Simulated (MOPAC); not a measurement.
# GeH3 (SMILES [GeH3]): PM7

What is the vertical ionisation energy of GeH3 at PM7? 

The results are computed with MOPAC 23.2.5.

13 further runs of the same task are left out: 13 set aside as unsound or not needed.

## (1) The system as given

The species is GeH3 (4 atoms), meant as a doublet with charge 0. SMILES: `[GeH3]`. The shape was relaxed beforehand at PM7.

Bond lengths: Ge1–H2 1.472 Å, Ge1–H3 1.472 Å, Ge1–H4 1.472 Å. Angles: H2–Ge1–H3 120.0°, H2–Ge1–H4 120.0°, H3–Ge1–H4 120.0°.

## (2) The harmonic vibrations at PM7

The input, geh3.mop:

```
DOUBLET FORCE UHF THERMO PM7 THREADS=1 AUX(PRECISION=6)
GeH3 charge 0
[GeH3]
Ge 0.144193 1 -0.091509 1 -0.162580 1
H 1.289610 1 -0.022187 1 0.759580 1
H -0.681771 1 -1.308652 1 -0.220050 1
H -0.175020 1 1.056033 1 -1.027587 1
```

Started as:

```console
$ mopac geh3.mop
```

geh3.out:

```text
MOPAC v23.2.5
PM7 CALCULATION RESULTS
[...]
           Empirical Formula: H3 Ge  =     4 atoms
      MOLECULAR POINT GROUP   :   D3h
[...]
 DIPOLE           X         Y         Z       TOTAL
 POINT-CHG.     0.000     0.000     0.000     0.000
 HYBRID        -0.000     0.000     0.000     0.000
 SUM            0.000     0.000     0.000     0.000
          GRADIENT NORM =   0.03285
[...]
          ZERO POINT ENERGY      12.162 KCAL/MOL
[...]
 FREQUENCY           494.81         Ge1 -- H 4         +33.3% ( 38.2%)      0.0%
[...]
 FREQUENCY           744.82         Ge1 -- H 4         +54.6% ( 66.4%)      0.5%
[...]
 FREQUENCY          2072.35         Ge1 -- H 3         +65.5% ( 84.5%)    100.0%
[...]
 FREQUENCY          2378.22         Ge1 -- H 4         +33.3% ( 52.5%)    100.0%
[...]
   TEMP. (K)   PARTITION FUNCTION   H.O.F.    ENTHALPY  HEAT CAPACITY ENTROPY
                                   KCAL/MOL   CAL/MOLE    CAL/K/MOL  CAL/K/MOL
 298.00  VIB.     0.1164D+01                   263.5958     2.7721     1.1865
         ROT.     0.1067D+03                   888.2803     2.9808    12.2610
         INT.     0.1242D+03                  1151.8761     5.7529    13.4475
         TRA.     0.6357D+27                  1480.4672     4.9680    38.8825
         TOT.                       37.926    2632.3433    10.7210    52.3300
 200.00  VIB.     0.1039D+01                    61.5847     1.3017     0.3840
         ROT.     0.5866D+02                   596.1613     2.9808    11.0723
[...]
           FORCE CONSTANT IN CARTESIAN COORDINATES (Millidynes/A)
    ATOM   CHEMICAL       X               Y               Z
   NUMBER   SYMBOL  FORCE CONSTANT  FORCE CONSTANT  FORCE CONSTANT
      1      Ge        3.518685        3.518685        0.418745
      2       H        2.774417        0.235031        0.053851
      3       H        0.869732        2.139717        0.053851
      4       H        0.870023        2.139425        0.053852
[...]
 * JOB ENDED NORMALLY *
[...]
```

Wall time 0.06 s (1 thread of Arm Neoverse N1, shared host).

## (3) The singlet cation: a single-point energy at PM7

The input, run.mop:

```
PM7 CHARGE=1 DISP 1SCF THREADS=1 AUX(PRECISION=6)
energy of GeH3

Ge     0.144193 1    -0.091509 1    -0.162580 1
H      1.289610 1    -0.022187 1     0.759580 1
H     -0.681771 1    -1.308652 1    -0.220050 1
H     -0.175020 1     1.056033 1    -1.027587 1
```

Started as:

```console
$ mopac run.mop
```

run.out (excerpt; [...] marks lines left out):

```text
MOPAC v23.2.5
PM7 CALCULATION RESULTS
[...]
           Empirical Formula: H3 Ge  =     4 atoms
      MOLECULAR POINT GROUP   :   D3h
[...]
     SCF FIELD WAS ACHIEVED
[...]
                              SUM =        235.29986 KCAL/MOL = FINAL HEAT OF FORMATION
          TOTAL ENERGY            =       -118.25520 EV
          ELECTRONIC ENERGY       =       -214.69602 EV
          CORE-CORE REPULSION     =         96.44082 EV
          COSMO AREA              =         79.04 SQUARE ANGSTROMS
          COSMO VOLUME            =         64.80 CUBIC ANGSTROMS
          IONIZATION POTENTIAL    =         17.444685 EV
          HOMO LUMO ENERGIES (EV) =        -17.445 -8.168
          NO. OF FILLED LEVELS    =          3
          MOLECULAR WEIGHT        =         75.6137         POINT GROUP:  D3h
[...]
                             CARTESIAN COORDINATES
   1   Ge        0.144193000    -0.091509000    -0.162580000
   2    H        1.289610000    -0.022187000     0.759580000
   3    H       -0.681771000    -1.308652000    -0.220050000
   4    H       -0.175020000     1.056033000    -1.027587000
           Empirical Formula: H3 Ge  =     4 atoms
      MOLECULAR POINT GROUP   :   D3h
[...]
              NET ATOMIC CHARGES AND DIPOLE CONTRIBUTIONS
  ATOM NO.   TYPE          CHARGE      No. of ELECS.   s-Pop       p-Pop
    1         Ge           0.653623        3.3464     1.25317     2.09320
    2          H           0.115475        0.8845     0.88453
    3          H           0.115445        0.8846     0.88456
    4          H           0.115458        0.8845     0.88454
 DIPOLE           X         Y         Z       TOTAL
 POINT-CHG.     0.000    -0.000    -0.000     0.000
 HYBRID        -0.000     0.000     0.000     0.000
 SUM            0.000     0.000     0.000     0.000
[...]
 * JOB ENDED NORMALLY *
[...]
```

It took 0.04 s on 1 thread of Arm Neoverse N1, shared host.

## (4) Outcome

At PM7:

```
                                          quantity           value
                     run 2, PM7: heat of formation   37.9 kcal/mol
                      singlet cation: total energy     -4.34580 Eh
                       singlet cation: HOMO energy       -17.45 eV
                       singlet cation: LUMO energy        -8.17 eV
                     singlet cation: HOMO–LUMO gap         9.28 eV
                 singlet cation: dispersion energy    -0.02 kJ/mol
                 singlet cation: heat of formation  235.3 kcal/mol
vertical ionisation energy (to the singlet cation)        8.559 eV
```

**Reading.** Removing an electron at fixed nuclei costs 8.56 eV (826 kJ/mol). 
